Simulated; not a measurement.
# ZrSi3O8: further runs on a relaxed guess, part 3 of 4

The task, for ZrSi3O8: see whether it has a gap, which orbitals make up the states near it and how charge is shared, tighten the relaxation, compute its phonons and see how the gap depends on the level of theory.

DFT PBE, scalar-relativistic, plane waves, PAW. Earlier steps stand in the parts before.

### Step 4. A stricter relaxation, on the response runs' mesh and smearing

input.yaml reads:

```yaml
crystal:
  lattice:
    - [3.7667165894, -3.8310783101, -0.0009682179]
    - [3.7667165894, 3.8310783101, -0.0009682179]
    - [-0.0020985326, 0.0, 7.6222758873]
  atoms:
    - { symbol: Zr, position: [0.4799010067, 0.5200989933, 0.0] }
    - { symbol: Si, position: [0.9752717671, 0.4759775319, 0.7302700047] }
    - { symbol: Si, position: [0.5240224681, 0.0247282329, 0.2697299953] }
    - { symbol: Si, position: [0.0231923533, 0.9768076467, 0.5] }
    - { symbol: O, position: [0.0415312449, 0.2392075946, 0.6062270808] }
    - { symbol: O, position: [0.5313340495, 0.8572091751, 0.0907071682] }
    - { symbol: O, position: [0.1427908249, 0.4686659505, 0.9092928318] }
    - { symbol: O, position: [0.7607924054, 0.9584687551, 0.3937729192] }
    - { symbol: O, position: [0.0374195359, 0.738678657, 0.6310103969] }
    - { symbol: O, position: [0.5374911151, 0.3144067212, 0.2083039827] }
    - { symbol: O, position: [0.6855932788, 0.4625088849, 0.7916960173] }
    - { symbol: O, position: [0.261321343, 0.9625804641, 0.3689896031] }
basis:
  ecutwfc: 420
kpoints:
  mp_grid: { grid: [4, 4, 4] }
hamiltonian:
  xc: pbe
scf:
  occupations: { method: fixed }
output:
  forces: true
  stress: true
  eigenvalues: true
relax:
  adjacent_minimum: "off"
  f_tol: 0.001
  max_steps: 60
  cell: { stress_tol: 0.01 }
```

The run is started by

```sh
dft run input.yaml --threads 1 --pin off --max-ram 2560MiB --backend cpu --events-out ev --progress --plain --runs-dir out
```

Log:

```text
Warning: RAYON_NUM_THREADS=1 ignored (pool sized by the plan → 1); use --threads N
Engine: dft, aarch64-unknown-linux-gnu
Pseudopotentials: kind: paw
Pseudopotential: Zr, paw, valence charge 12, recommended cutoff 420 eV (normal), Zr.paw
Pseudopotential: Si, paw, valence charge 4, recommended cutoff 420 eV (normal), Si.paw
Pseudopotential: O, paw, valence charge 6, recommended cutoff 420 eV (normal), O.paw
Functional definition: PBE
  parameter kappa = 0.804
  parameter beta = 0.06672455060314922
  exchange = pbe_x(kappa = kappa, mu = beta*pi^2/3)
  correlation = pbe_c(beta = beta)
Crystal: 12 atoms, lattice volume = 219.988 Å³
Basis set: ecut = 420 eV, 4265 PW (Γ), exchange–correlation on 72×72×108 points (8 copies of the dense FFT grid, shifted against one another)
Bands: 48, of which v1, the nominal top of the filled ones, is band 36 counted from 1 (35 counted from 0)
Symmetry: 2 space group operations
Space group: C2 (ITA 5), of the structure as read, at distance tolerance 6.0e-5 Å
k-points: 24 of 64 (time reversal used)
Non-local potential: Zr, projectors of the file, l = 0: 3, l = 1: 2, l = 2: 2, l = 3: 2
Non-local potential: Si, projectors of the file, l = 0: 2, l = 1: 2, l = 2: 2
Non-local potential: O, projectors of the file, l = 0: 2, l = 1: 2, l = 2: 1
PAW form: soft (Blöchl's): semilocal exchange-correlation on the pseudo side does not see the compensation charge
PAW one-centre angular grid: Zr, 590 points (default); XC on 64 Gauss nodes
PAW one-centre angular grid: Si, 110 points (default); XC on 64 Gauss nodes
PAW one-centre angular grid: O, 110 points (default); XC on 64 Gauss nodes
Initial density: superposition of atomic densities (neutral atoms: chi_scale 0, normalization atom), corrected by the library's trained network
Initial wavefunctions: pseudopotential atomic-orbital guess
Functional: x = pbe(κ = 0.804, μ = 0.2195149727645171), c = pbe(β = 0.06672455060314922)
SCF iter   1: F=—  HF=-10645.444054 eV  |F-HF|=—  |Δ(HF+E_count)|=         —  Δρ=2.16e-3  dr2=9.43e-3  ethr=1.77e-3  ⟨swp⟩=4.0  Hψ=4610  notcnv=0  defer=236
preconditioner: auto → Resta (q_TF=auto, 2.265 Å⁻¹)  ε∞=3.0  [insulator: Δε(μ)=5.147 eV  Ē_g=14.112 eV  n_scr=36 (ndim 8)  ℏωp=20.0 eV  f_vac=0.313  ε∞_Penn≈3.0]
SCF iter   2: F=—  HF=-10645.445431 eV  |F-HF|=—  |Δ(HF+E_count)|=   1.38e-3  Δρ=9.37e-4  dr2=1.10e-3  ethr=1.31e-5  ⟨swp⟩=3.0  Hψ=2252  notcnv=0  defer=240
SCF iter   3: F=—  HF=-10645.446605 eV  |F-HF|=—  |Δ(HF+E_count)|=   1.17e-3  Δρ=4.06e-4  dr2=3.15e-4  ethr=1.53e-6  ⟨swp⟩=2.0  Hψ=1548  notcnv=0  defer=240
SCF iter   4: F=—  HF=-10645.446962 eV  |F-HF|=—  |Δ(HF+E_count)|=   3.57e-4  Δρ=1.40e-4  dr2=4.01e-5  ethr=4.38e-7  ⟨swp⟩=2.0  Hψ=1622  notcnv=0  defer=240
SCF iter   5: F=—  HF=-10645.447079 eV  |F-HF|=—  |Δ(HF+E_count)|=   1.16e-4  Δρ=5.02e-5  dr2=4.98e-6  ethr=5.57e-8  ⟨swp⟩=2.0  Hψ=1561  notcnv=0  defer=232
SCF iter   6: F=—  HF=-10645.447081 eV  |F-HF|=—  |Δ(HF+E_count)|=   2.52e-6  Δρ=2.07e-5  dr2=8.49e-7  ethr=6.91e-9  ⟨swp⟩=2.0  Hψ=1605  notcnv=0  defer=236
SCF iter   7: F=-10645.447081 eV  HF=-10645.447081 eV  |F-HF|=8.16e-9  |Δ(HF+E_count)|=   4.07e-7  Δρ=5.98e-6  dr2=7.58e-8  ethr=1.39e-10  ⟨swp⟩=14.0  Hψ=7411  notcnv=0
SCF 1 converged in 7 iterations: F = -10645.447081 eV  dr2 = 7.58e-8
relax step   1: F+E_penalty+E_count = -10645.44708148 eV  Δ(F+E_penalty+E_count) = +0.000e0 eV  max|allowed force component| = 1.340e-3 eV/Å  Δτ_max = 0.0000 Å  P = -0.038 GPa  Ω = 219.988 Å³  (7 SCF iters, dr2 threshold 1.00e-7 eV, accepted)
Crystal: 12 atoms, lattice volume = 219.910 Å³
Initial density: handed on by an earlier stage of this run
Initial wavefunctions: those handed on with the density
iter 1 solved again at ethr=1.48e-8 eV; its pass at ethr=3.10e-3 eV (dr2=1.07e-5 eV) is discarded
SCF iter   1: F=—  HF=-10645.447208 eV  |F-HF|=—  |Δ(HF+E_count)|=         —  Δρ=7.22e-5  dr2=9.60e-6  ethr=1.48e-8  ⟨swp⟩=2.0  Hψ=4128  notcnv=0  defer=123
preconditioner: auto → Resta (q_TF=auto, 2.265 Å⁻¹)  ε∞=3.0  [insulator: Δε(μ)=5.177 eV  Ē_g=14.123 eV  n_scr=36 (ndim 8)  ℏωp=20.0 eV  f_vac=0.312  ε∞_Penn≈3.0]
SCF iter   2: F=—  HF=-10645.447146 eV  |F-HF|=—  |Δ(HF+E_count)|=   6.16e-5  Δρ=3.62e-5  dr2=1.95e-6  ethr=1.33e-8  ⟨swp⟩=2.0  Hψ=1552  notcnv=0  defer=123
SCF iter   3: F=—  HF=-10645.447311 eV  |F-HF|=—  |Δ(HF+E_count)|=   1.65e-4  Δρ=1.47e-5  dr2=4.50e-7  ethr=2.70e-9  ⟨swp⟩=2.0  Hψ=1474  notcnv=0  defer=123
SCF iter   4: F=—  HF=-10645.447311 eV  |F-HF|=—  |Δ(HF+E_count)|=   6.24e-8  Δρ=4.26e-6  dr2=3.53e-8  ethr=6.25e-10  ⟨swp⟩=2.0  Hψ=1612  notcnv=0  defer=123
SCF iter   5: F=—  HF=-10645.447311 eV  |F-HF|=—  |Δ(HF+E_count)|=   2.59e-9  Δρ=1.78e-6  dr2=6.33e-9  ethr=4.90e-11  ⟨swp⟩=2.0  Hψ=1579  notcnv=0  defer=123
SCF iter   6: F=-10645.447311 eV  HF=-10645.447311 eV  |F-HF|=6.55e-11  |Δ(HF+E_count)|=  9.09e-11  Δρ=6.22e-7  dr2=9.07e-10  ethr=7.55e-12  ⟨swp⟩=8.4  Hψ=5541  notcnv=0
SCF 2 converged in 6 iterations: F = -10645.447311 eV  dr2 = 9.07e-10
relax step   2: F+E_penalty+E_count = -10645.44731127 eV  Δ(F+E_penalty+E_count) = -2.298e-4 eV  max|allowed force component| = 3.162e-3 eV/Å  Δτ_max = 0.0008 Å  P = -0.013 GPa  Ω = 219.910 Å³  energy of the carried Pulay correction = +2.126e-4 eV  (6 SCF iters, dr2 threshold 5.44e-9 eV, accepted)
Crystal: 12 atoms, lattice volume = 219.777 Å³
Basis set: ecut = 420 eV, 4249 PW (Γ), exchange–correlation on 72×72×108 points (8 copies of the dense FFT grid, shifted against one another)
iter 1 solved again at ethr=5.31e-8 eV; its pass at ethr=3.10e-3 eV (dr2=3.83e-5 eV) is discarded
SCF iter   1: F=—  HF=-10645.447587 eV  |F-HF|=—  |Δ(HF+E_count)|=         —  Δρ=1.51e-4  dr2=3.60e-5  ethr=5.31e-8  ⟨swp⟩=2.0  Hψ=4128  notcnv=0  defer=123
preconditioner: auto → Resta (q_TF=auto, 2.265 Å⁻¹)  ε∞=3.0  [insulator: Δε(μ)=5.180 eV  Ē_g=14.125 eV  n_scr=36 (ndim 8)  ℏωp=20.0 eV  f_vac=0.311  ε∞_Penn≈3.0]
SCF iter   2: F=—  HF=-10645.447534 eV  |F-HF|=—  |Δ(HF+E_count)|=   5.34e-5  Δρ=8.01e-5  dr2=8.39e-6  ethr=5.00e-8  ⟨swp⟩=2.2  Hψ=1666  notcnv=0  defer=123
SCF iter   3: F=—  HF=-10645.447534 eV  |F-HF|=—  |Δ(HF+E_count)|=   1.30e-7  Δρ=3.51e-5  dr2=2.43e-6  ethr=1.17e-8  ⟨swp⟩=2.0  Hψ=1495  notcnv=0  defer=123
SCF iter   4: F=—  HF=-10645.447694 eV  |F-HF|=—  |Δ(HF+E_count)|=   1.60e-4  Δρ=7.14e-6  dr2=8.53e-8  ethr=3.38e-9  ⟨swp⟩=2.0  Hψ=1599  notcnv=0  defer=123
SCF iter   5: F=—  HF=-10645.447694 eV  |F-HF|=—  |Δ(HF+E_count)|=   3.18e-8  Δρ=3.14e-6  dr2=1.81e-8  ethr=1.18e-10  ⟨swp⟩=2.0  Hψ=1608  notcnv=0  defer=123
SCF iter   6: F=—  HF=-10645.447694 eV  |F-HF|=—  |Δ(HF+E_count)|=   6.11e-9  Δρ=8.64e-7  dr2=1.67e-9  ethr=2.51e-11  ⟨swp⟩=2.0  Hψ=1613  notcnv=0  defer=123
SCF iter   7: F=-10645.447694 eV  HF=-10645.447694 eV  |F-HF|=5.46e-12  |Δ(HF+E_count)|=   1.35e-9  Δρ=2.37e-7  dr2=1.24e-10  ethr=1.00e-12  ⟨swp⟩=9.1  Hψ=5733  notcnv=0
SCF 3 converged in 7 iterations: F = -10645.447694 eV  dr2 = 1.24e-10
relax step   3: F+E_penalty+E_count = -10645.44769405 eV  Δ(F+E_penalty+E_count) = -3.828e-4 eV  max|allowed force component| = 2.817e-3 eV/Å  Δτ_max = 0.0020 Å  P = +0.012 GPa  Ω = 219.777 Å³  energy of the carried Pulay correction = +5.778e-4 eV  (7 SCF iters, dr2 threshold 6.29e-10 eV, accepted)
[... 10 lines left out ...]
relax step   4: F+E_penalty+E_count = -10645.44791034 eV  Δ(F+E_penalty+E_count) = -2.163e-4 eV  max|allowed force component| = 3.625e-3 eV/Å  Δτ_max = 0.0015 Å  P = +0.010 GPa  Ω = 219.701 Å³  energy of the carried Pulay correction = +7.863e-4 eV  (7 SCF iters, dr2 threshold 5.96e-10 eV, accepted)
[... 10 lines left out ...]
relax step   5: F+E_penalty+E_count = -10645.44814516 eV  Δ(F+E_penalty+E_count) = -2.348e-4 eV  max|allowed force component| = 1.643e-3 eV/Å  Δτ_max = 0.0033 Å  P = +0.008 GPa  Ω = 219.620 Å³  energy of the carried Pulay correction = +1.010e-3 eV  (6 SCF iters, dr2 threshold 8.21e-10 eV, accepted)
[... 11 lines left out ...]
relax step   6: F+E_penalty+E_count = -10645.44822232 eV  Δ(F+E_penalty+E_count) = -7.716e-5 eV  max|allowed force component| = 2.598e-3 eV/Å  Δτ_max = 0.0017 Å  P = -0.008 GPa  Ω = 219.592 Å³  energy of the carried Pulay correction = +1.086e-3 eV  (7 SCF iters, dr2 threshold 2.98e-10 eV, accepted)
[... 9 lines left out ...]
relax step   7: F+E_penalty+E_count = -10645.44825466 eV  Δ(F+E_penalty+E_count) = -3.234e-5 eV  max|allowed force component| = 2.360e-4 eV/Å  Δτ_max = 0.0004 Å  P = -0.000 GPa  Ω = 219.581 Å³  energy of the carried Pulay correction = +1.116e-3 eV  (6 SCF iters, dr2 threshold 4.22e-10 eV, accepted)
[... 10 lines left out ...]
relax step   8: F+E_penalty+E_count = -10645.44718881 eV  Δ(F+E_penalty+E_count) = +1.066e-3 eV  max|allowed force component| = 2.440e-4 eV/Å  Δτ_max = 0.0000 Å  P = -0.009 GPa  Ω = 219.581 Å³  stress off target by 1.26e-2 GPa  SCF on the basis re-selected at this cell (its energy is not comparable with the rows above)  (6 SCF iters)
[... 13 lines left out ...]
relax step   9: F+E_penalty+E_count = -10645.44740847 eV  Δ(F+E_penalty+E_count) = -2.197e-4 eV  max|allowed force component| = 1.521e-4 eV/Å  Δτ_max = 0.0011 Å  P = -0.001 GPa  Ω = 219.502 Å³  energy of the carried Pulay correction = +2.162e-4 eV  (7 SCF iters, dr2 threshold 3.95e-10 eV, accepted)
iter 1 solved again at ethr=5.91e-8 eV; its pass at ethr=3.10e-3 eV (dr2=4.26e-5 eV) is discarded
SCF iter   1: F=—  HF=-10645.447089 eV  |F-HF|=—  |Δ(HF+E_count)|=         —  Δρ=4.18e-6  dr2=1.02e-8  ethr=5.91e-8  ⟨swp⟩=3.8  Hψ=7764  notcnv=0  defer=240
preconditioner: auto → Resta (q_TF=auto, 2.266 Å⁻¹)  ε∞=3.0  [insulator: Δε(μ)=5.183 eV  Ē_g=14.136 eV  n_scr=36 (ndim 8)  ℏωp=20.1 eV  f_vac=0.311  ε∞_Penn≈3.0]
SCF iter   2: F=—  HF=-10645.447226 eV  |F-HF|=—  |Δ(HF+E_count)|=   1.37e-4  Δρ=2.21e-6  dr2=3.25e-9  ethr=1.42e-11  ⟨swp⟩=3.8  Hψ=2839  notcnv=0  defer=236
SCF iter   3: F=—  HF=-10645.447226 eV  |F-HF|=—  |Δ(HF+E_count)|=  7.09e-10  Δρ=1.40e-6  dr2=1.07e-9  ethr=4.51e-12  ⟨swp⟩=2.0  Hψ=1661  notcnv=0  defer=236
SCF iter   4: F=—  HF=-10645.447226 eV  |F-HF|=—  |Δ(HF+E_count)|=   1.02e-9  Δρ=5.36e-7  dr2=2.62e-10  ethr=1.49e-12  ⟨swp⟩=2.0  Hψ=1688  notcnv=0  defer=236
SCF iter   5: F=—  HF=-10645.447226 eV  |F-HF|=—  |Δ(HF+E_count)|=  5.46e-11  Δρ=1.17e-7  dr2=1.80e-11  ethr=1.00e-12  ⟨swp⟩=2.3  Hψ=1480  notcnv=0  defer=236
SCF iter   6: F=-10645.447226 eV  HF=-10645.447226 eV  |F-HF|=3.64e-12  |Δ(HF+E_count)|=    0.00e0  Δρ=2.86e-8  dr2=1.24e-12  ethr=1.00e-12  ⟨swp⟩=16.7  Hψ=7804  notcnv=0
SCF 10 converged in 6 iterations: F = -10645.447226 eV  dr2 = 1.24e-12
relax step  10: F+E_penalty+E_count = -10645.44722626 eV  Δ(F+E_penalty+E_count) = +1.822e-4 eV  max|allowed force component| = 1.553e-4 eV/Å  Δτ_max = 0.0000 Å  P = -0.002 GPa  Ω = 219.502 Å³  stress off target by 3.18e-3 GPa  SCF on the basis re-selected at this cell (its energy is not comparable with the rows above)  (6 SCF iters)
basis re-selected at this cell: Δ(F+E_penalty+E_count) = +1.822e-4 eV, ΔP = -0.001 GPa vs the last step (what re-selecting the basis moved, of the pressure what is left beyond the Pulay correction that the steps carried, after the strain that the cell walked since its last selection, with what the two solves' SCF thresholds leave and, on support functions, any second-order correction that the steps lacked; it is no measure of the basis error at this ecutwfc). This SCF's stress stands 3.18e-3 GPa from its target on what of the cell is left free (relax.cell.stress_tol is 1.00e-2 GPa) and its largest allowed force component is 1.55e-4 eV/Å (relax.f_tol is 1.00e-3 eV/Å): within both
SCF converged after 6 iterations
Free energy (F): -10645.447226 eV
Harris-Foulkes:  -10645.447226 eV  (|F-HF|=3.64e-12)
Internal energy: -10645.447226 eV  (E = F + TS)
E sigma→0 (E₀):  -10645.447226 eV
Fermi energy:    0.608821 eV
--- Per-component energies (eV) ---
  E_band       = -603.604710
  E_kinetic    = 1888.143648
  E_local      = -6221.818553  (includes V_loc(G=0)·N_el)
  E_nonlocal   = 531.648493
  E_hartree    = 2333.557287
  E_xc         = -921.249326
  E_vxc        = -1089.143429  (∫ρ·V_xc dr)
  E_paw        = -5762.392382  (= ΣΔE_a)
  E_vpaw       = -379.569930  (= ΣTr[D̂ρ^β])
  E_aug_tail   = 0.020515  (compensation charges beyond the density's cutoff)
  E_ewald      = -2493.356909
  E_smearing   = -0.000000  (= −TS)
  E_closure    = 0.000000  (closes the sum)
  Σ components = -10645.447226   (vs F -10645.447226, Δ=0.00e0)
--- Forces (eV/Å), atoms counted from 1 ---
  atom   1  Zr     0.00000000     0.00010603     0.00000000
  atom   2  Si     0.00001375    -0.00009493    -0.00002437
  atom   3  Si    -0.00001375    -0.00009493     0.00002437
  atom   4  Si     0.00000000    -0.00000896     0.00000000
  atom   5  O      0.00007160     0.00003060    -0.00007499
  atom   6  O      0.00002870     0.00002573    -0.00007632
  atom   7  O     -0.00002870     0.00002573     0.00007632
  atom   8  O     -0.00007160     0.00003060     0.00007499
  atom   9  O     -0.00001874     0.00001273     0.00015532
  atom  10  O     -0.00000716    -0.00002402     0.00012419
  atom  11  O      0.00000716    -0.00002402    -0.00012419
  atom  12  O      0.00001874     0.00001273    -0.00015532
  max |Σ_I F_I| component: 2.69e-6 eV/Å
--- Stress (GPa, compression-positive) ---
       -0.003171       0.000000      -0.000090
        0.000000      -0.001031       0.000000
       -0.000084       0.000000      -0.002211
  P = ⅓ Tr σ = -0.0021 GPa (-0.021 kbar)
--- Band table (eV; the first three rows and the last of 24) ---
  k-point 0: bands = ["-46.2556", "-24.6690", "-24.6237", "-24.5927", "-18.2132", "-17.3363", "-16.6027", "-16.5985", "-16.3856", "-15.8009", "-15.4701", "-15.4327", "-8.1879", "-6.2521", "-4.7719", "-4.7639", "-3.9384", "-3.5102", "-3.2530", "-3.0333", "-1.7863", "-1.7248", "-1.7214", "-1.5856", "-1.3154", "-1.2457", "-1.1895", "-0.9261", "-0.8614", "-0.5686", "-0.5050", "0.1389", "0.1924", "0.4256", "0.5922", "0.6088", "5.7920", "6.4354", "6.6823", "7.2098", "7.6030", "7.6510", "8.8325", "9.0610", "9.9286", "10.3642", "10.3924", "10.4445"]
  k-point 1: bands = ["-46.2556", "-24.6691", "-24.6237", "-24.5927", "-18.1996", "-17.3863", "-16.6031", "-16.5985", "-16.2845", "-15.8671", "-15.4696", "-15.4330", "-8.1754", "-6.2784", "-4.7808", "-4.7676", "-3.8774", "-3.5275", "-3.2370", "-3.0280", "-1.8337", "-1.7188", "-1.6439", "-1.5809", "-1.3818", "-1.2775", "-1.2021", "-0.9484", "-0.8541", "-0.8112", "-0.1956", "0.1919", "0.2444", "0.4020", "0.5267", "0.5628", "6.0309", "6.4328", "6.6981", "7.1975", "7.5415", "7.5857", "8.0970", "9.4730", "9.7840", "10.3338", "10.5153", "10.6628"]
  k-point 2: bands = ["-46.2556", "-24.6691", "-24.6237", "-24.5927", "-18.1850", "-17.4330", "-16.6033", "-16.5985", "-16.1301", "-15.9909", "-15.4690", "-15.4334", "-8.1626", "-6.3044", "-4.7889", "-4.7714", "-3.8050", "-3.5559", "-3.2245", "-3.0190", "-1.8473", "-1.7182", "-1.6211", "-1.5509", "-1.4462", "-1.2869", "-1.1952", "-1.0510", "-0.8780", "-0.8505", "0.0921", "0.1681", "0.2848", "0.3857", "0.4419", "0.5053", "6.3778", "6.5150", "6.8147", "6.9358", "7.2231", "7.5714", "7.8426", "9.6163", "9.6592", "10.3531", "10.5451", "11.0138"]
  k-point 23: bands = ["-46.2555", "-24.6643", "-24.6321", "-24.6027", "-17.6906", "-17.3965", "-17.3922", "-16.5471", "-15.9135", "-15.8814", "-15.7842", "-15.3316", "-6.8699", "-6.3048", "-6.2305", "-4.5283", "-3.7129", "-3.5661", "-3.1592", "-2.9742", "-2.0776", "-1.8803", "-1.8305", "-1.3713", "-1.3504", "-1.3373", "-0.9914", "-0.7380", "-0.7351", "-0.6736", "-0.3997", "-0.1878", "-0.0133", "0.0315", "0.2280", "0.3634", "6.3120", "6.4025", "7.1045", "7.5815", "7.7540", "9.4032", "9.5241", "9.6414", "9.6803", "9.7837", "9.8307", "10.0697"]
--- Relaxed structure (8 steps of the walk, 8 accepted, 2 SCFs on fresh bases) ---
  F+E_penalty+E_count = -10645.44722626 eV   max|allowed force component| = 1.553e-4 eV/Å   (the final SCF, on the basis selected at the relaxed cell)
  cell:  # Å, volume = 219.5018 Å³
    - [3.7629213907122083, -3.8309482334807083, -0.0012116453108336417]
    - [3.7629213907122083, 3.8309482334807083, -0.001211645310833642]
    - [-0.0025913051724034495, -5.470083507447056e-20, 7.613364579692429]
  atoms:
    - { symbol: Zr, position: [0.4799334705785994, 0.5200665294214006, -2.710505431213761e-20] }
    - { symbol: Si, position: [0.975235320425059, 0.4759762969891196, 0.7303798520757795] }
    - { symbol: Si, position: [0.5240237030108811, 0.02476467957494158, 0.26962014792422057] }
    - { symbol: Si, position: [0.02317461031214103, 0.9768253896878588, 0.49999999999999994] }
    - { symbol: O, position: [0.04216570585294492, 0.23982071519189305, 0.6057525153653677] }
    - { symbol: O, position: [0.5318658459828092, 0.8577530161269296, 0.09010975910761772] }
    - { symbol: O, position: [0.14224698387307055, 0.4681341540171907, 0.9098902408923821] }
    - { symbol: O, position: [0.760179284808107, 0.9578342941470552, 0.3942474846346323] }
    - { symbol: O, position: [0.037920605395420366, 0.7392959591217583, 0.6317288558634627] }
    - { symbol: O, position: [0.538036244968221, 0.3148244233854948, 0.20872473535688074] }
    - { symbol: O, position: [0.6851755766145052, 0.46196375503177917, 0.7912752646431191] }
    - { symbol: O, position: [0.2607040408782417, 0.9620793946045796, 0.3682711441365374] }
```

Run time: 4.1 min. Hardware: 1 thread of Arm Neoverse V1, shared host; peak memory 0.5 GiB.

Step by step:

```csv
step,energy from step 1 (eV/cell),largest force component (eV/Å),pressure (GPa),volume (Å³)
1,0.0000,0.0013,-0.04,219.99
2,-0.0002,0.0032,-0.01,219.91
3,-0.0006,0.0028,0.01,219.78
4,-0.0008,0.0036,0.01,219.70
5,-0.0011,0.0016,0.01,219.62
6,-0.0011,0.0026,-0.01,219.59
7,-0.0012,0.0002,0.00,219.58
8,-0.0001,0.0002,-0.01,219.58
9,-0.0003,0.0002,0.00,219.50
10,-0.0001,0.0002,0.00,219.50
```

Step 1 is the start. Steps 8, 10 each repeat the geometry before them on a plane-wave basis chosen anew, so the energy can jump there without any move.

Lengths and angles in the start's conventional setting:

|  | before | after | change |
| --- | --- | --- | --- |
| a (Å) | 7.533 | 7.526 | -0.1 % |
| b (Å) | 7.662 | 7.662 | 0.0 % |
| c (Å) | 7.622 | 7.613 | -0.1 % |
| volume (Å³/atom) | 18.33 | 18.29 | -0.2 % |
| shortest distance (Å) | 1.626 | 1.626 | 0.0 % |
| space group (0.01 Å) | C2 | C2 | same |

Forces and stress were held to the start's 2 operations: a distortion of lower symmetry was not tested.

[end of part 3 of 4]
